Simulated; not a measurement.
**Molecular dynamics of Na$_{3}$H$_{8}$N$_{4}$, charge -1**

input.yaml

```yaml
crystal:
  lattice:
    - [0.0, 4.54524, 5.12224]
    - [3.944546, 0.0, 5.12224]
    - [3.944546, 4.54524, 0.0]
  atoms:
    - { symbol: Na, position: [0.396784, 0.396784, 0.103216] }
    - { symbol: Na, position: [0.853216, 0.853216, 0.146784] }
    - { symbol: Na, position: [0.146784, 0.146784, 0.853216] }
    - { symbol: H, position: [0.8191497, 0.5372361, 0.6121939] }
    - { symbol: H, position: [0.5372361, 0.8191497, 0.0314203] }
    - { symbol: H, position: [0.4308503, 0.7127639, 0.6378061] }
    - { symbol: H, position: [0.7127639, 0.4308503, 0.2185797] }
    - { symbol: H, position: [0.6121939, 0.0314203, 0.8191497] }
    - { symbol: H, position: [0.0314203, 0.6121939, 0.5372361] }
    - { symbol: H, position: [0.6378061, 0.2185797, 0.4308503] }
    - { symbol: H, position: [0.2185797, 0.6378061, 0.7127639] }
    - { symbol: "N", position: [0.0087474, 0.4912526, 0.4912526] }
    - { symbol: "N", position: [0.4912527, 0.0087474, 0.0087473] }
    - { symbol: "N", position: [0.2412527, 0.7587474, 0.7587473] }
    - { symbol: "N", position: [0.7587474, 0.2412526, 0.2412526] }
total_charge: -1
basis:
  ecutwfc: 420.0
kpoints:
  mp_grid: { grid: [2, 2, 2] }
hamiltonian:
  xc: pbe
scf:
  occupations: { method: fermi_dirac, width: 0.05 }
  lower_state_search: "off"
md:
  timestep: 0.5
  n_steps: 230
  ensemble: nvt_nose_hoover
  temperature: 500.0
  initial_velocities: maxwell_boltzmann
  seed: 829049
  nose_hoover: { tau: 50.0, chain_length: 5 }
```

Launched with:

```bash
$ dft run input.yaml --threads 1 --pin off --max-ram 3072MiB --backend cpu --events-out ev --progress --plain --runs-dir out
```

It starts from an unrelaxed structure (largest force component 0.70 eV/Å).

Output, in part (step lines):

```
md step     0: t =     0.00 fs  T =   500.0 K  F+E_penalty+E_count = -6124.30469664 eV  E_kin = 0.904820 eV  conserved = -6123.39987665 eV  (9 SCF iters)
md step     1: t =     0.50 fs  T =   497.0 K  F+E_penalty+E_count = -6124.29895762 eV  E_kin = 0.899403 eV  conserved = -6123.39955525 eV  (7 SCF iters)
md step     2: t =     1.00 fs  T =   483.5 K  F+E_penalty+E_count = -6124.27389271 eV  E_kin = 0.874910 eV  conserved = -6123.39898404 eV  (7 SCF iters)
md step     3: t =     1.50 fs  T =   464.1 K  F+E_penalty+E_count = -6124.23818209 eV  E_kin = 0.839837 eV  conserved = -6123.39835386 eV  (7 SCF iters)
md step     4: t =     2.00 fs  T =   444.1 K  F+E_penalty+E_count = -6124.20155542 eV  E_kin = 0.803743 eV  conserved = -6123.39784061 eV  (7 SCF iters)
md step     5: t =     2.50 fs  T =   428.0 K  F+E_penalty+E_count = -6124.17202211 eV  E_kin = 0.774521 eV  conserved = -6123.39756465 eV  (4 SCF iters)
md step     6: t =     3.00 fs  T =   418.0 K  F+E_penalty+E_count = -6124.15395419 eV  E_kin = 0.756508 eV  conserved = -6123.39756622 eV  (4 SCF iters)
md step     7: t =     3.50 fs  T =   414.4 K  F+E_penalty+E_count = -6124.14742642 eV  E_kin = 0.749825 eV  conserved = -6123.39780225 eV  (3 SCF iters)
[... lines left out ...]
md step   229: t =   114.50 fs  T =   469.0 K  F+E_penalty+E_count = -6123.50328793 eV  E_kin = 0.848715 eV  conserved = -6123.39834043 eV  (4 SCF iters)
md step   230: t =   115.00 fs  T =   479.8 K  F+E_penalty+E_count = -6123.51676015 eV  E_kin = 0.868184 eV  conserved = -6123.39781020 eV  (8 SCF iters)
```

The steps, from the saved trajectory:

```json
{"time (fs)": "0.0", "T (K)": "500", "potential energy less start (eV)": "0.000", "conserved less start (meV/atom)": "0.00"}
{"time (fs)": "3.5", "T (K)": "414", "potential energy less start (eV)": "0.157", "conserved less start (meV/atom)": "0.14"}
{"time (fs)": "7.0", "T (K)": "414", "potential energy less start (eV)": "0.159", "conserved less start (meV/atom)": "0.18"}
{"time (fs)": "10.5", "T (K)": "557", "potential energy less start (eV)": "-0.098", "conserved less start (meV/atom)": "0.03"}
{"time (fs)": "14.0", "T (K)": "534", "potential energy less start (eV)": "-0.053", "conserved less start (meV/atom)": "0.09"}
{"time (fs)": "17.5", "T (K)": "515", "potential energy less start (eV)": "-0.016", "conserved less start (meV/atom)": "0.19"}
{"time (fs)": "21.0", "T (K)": "544", "potential energy less start (eV)": "-0.070", "conserved less start (meV/atom)": "0.07"}
{"time (fs)": "24.5", "T (K)": "419", "potential energy less start (eV)": "0.157", "conserved less start (meV/atom)": "0.08"}
{"time (fs)": "28.0", "T (K)": "363", "potential energy less start (eV)": "0.262", "conserved less start (meV/atom)": "0.16"}
{"time (fs)": "31.5", "T (K)": "370", "potential energy less start (eV)": "0.252", "conserved less start (meV/atom)": "0.11"}
{"time (fs)": "35.0", "T (K)": "291", "potential energy less start (eV)": "0.398", "conserved less start (meV/atom)": "0.06"}
{"time (fs)": "38.5", "T (K)": "291", "potential energy less start (eV)": "0.404", "conserved less start (meV/atom)": "0.12"}
{"time (fs)": "42.0", "T (K)": "419", "potential energy less start (eV)": "0.185", "conserved less start (meV/atom)": "0.11"}
{"time (fs)": "45.5", "T (K)": "410", "potential energy less start (eV)": "0.216", "conserved less start (meV/atom)": "0.06"}
{"time (fs)": "49.0", "T (K)": "407", "potential energy less start (eV)": "0.238", "conserved less start (meV/atom)": "0.10"}
{"time (fs)": "52.5", "T (K)": "549", "potential energy less start (eV)": "0.006", "conserved less start (meV/atom)": "0.10"}
{"time (fs)": "56.0", "T (K)": "548", "potential energy less start (eV)": "0.037", "conserved less start (meV/atom)": "0.09"}
{"time (fs)": "59.5", "T (K)": "510", "potential energy less start (eV)": "0.133", "conserved less start (meV/atom)": "0.08"}
{"time (fs)": "63.0", "T (K)": "517", "potential energy less start (eV)": "0.150", "conserved less start (meV/atom)": "0.11"}
{"time (fs)": "66.5", "T (K)": "472", "potential energy less start (eV)": "0.265", "conserved less start (meV/atom)": "0.15"}
{"time (fs)": "70.0", "T (K)": "523", "potential energy less start (eV)": "0.206", "conserved less start (meV/atom)": "0.10"}
{"time (fs)": "73.5", "T (K)": "598", "potential energy less start (eV)": "0.110", "conserved less start (meV/atom)": "0.09"}
{"time (fs)": "77.0", "T (K)": "546", "potential energy less start (eV)": "0.251", "conserved less start (meV/atom)": "0.19"}
{"time (fs)": "80.5", "T (K)": "654", "potential energy less start (eV)": "0.100", "conserved less start (meV/atom)": "0.13"}
{"time (fs)": "84.0", "T (K)": "709", "potential energy less start (eV)": "0.053", "conserved less start (meV/atom)": "0.07"}
{"time (fs)": "87.5", "T (K)": "554", "potential energy less start (eV)": "0.382", "conserved less start (meV/atom)": "0.19"}
{"time (fs)": "91.0", "T (K)": "587", "potential energy less start (eV)": "0.363", "conserved less start (meV/atom)": "0.17"}
{"time (fs)": "94.5", "T (K)": "676", "potential energy less start (eV)": "0.248", "conserved less start (meV/atom)": "0.06"}
{"time (fs)": "98.0", "T (K)": "523", "potential energy less start (eV)": "0.566", "conserved less start (meV/atom)": "0.14"}
{"time (fs)": "101.5", "T (K)": "387", "potential energy less start (eV)": "0.844", "conserved less start (meV/atom)": "0.25"}
{"time (fs)": "105.0", "T (K)": "405", "potential energy less start (eV)": "0.841", "conserved less start (meV/atom)": "0.14"}
{"time (fs)": "108.5", "T (K)": "361", "potential energy less start (eV)": "0.947", "conserved less start (meV/atom)": "0.10"}
{"time (fs)": "112.0", "T (K)": "326", "potential energy less start (eV)": "1.039", "conserved less start (meV/atom)": "0.24"}
```

The run went to its last step. The conserved energy stayed within 0.26 meV per atom of its start (net change 0.14 meV per atom), so the integration is sound. A run of 0.12 ps of so small a system gives no equilibrium averages. Limits of this set-up: coarse k mesh, charged cell in a uniform background, uncorrected.

Mean squared displacements from the first frame to the last, about the centre of mass: Na 0.18 Å², H 1.40 Å², N 0.10 Å².

Last frame:

```xyz
15
Lattice="0.0000 4.5452 5.1222 3.9445 0.0000 5.1222 3.9445 4.5452 0.0000" Properties=species:S:1:pos:R:3
Na 2.071 2.222 3.645
Na 3.903 4.200 8.918
Na 3.753 4.694 1.866
H 4.685 6.603 7.013
H 4.884 2.511 6.564
H 5.024 4.553 5.368
H 1.967 4.226 6.302
H 3.313 7.217 1.856
H 4.191 2.450 3.390
H 1.673 5.637 5.478
H 6.240 3.731 5.542
N 3.836 2.120 2.489
N 0.355 2.614 2.264
N 6.001 4.658 5.057
N 1.831 4.607 5.321
```

Run time: 6.3 min on 1 thread of Arm Neoverse V2, with other jobs on the host, peak memory 0.46 GiB.
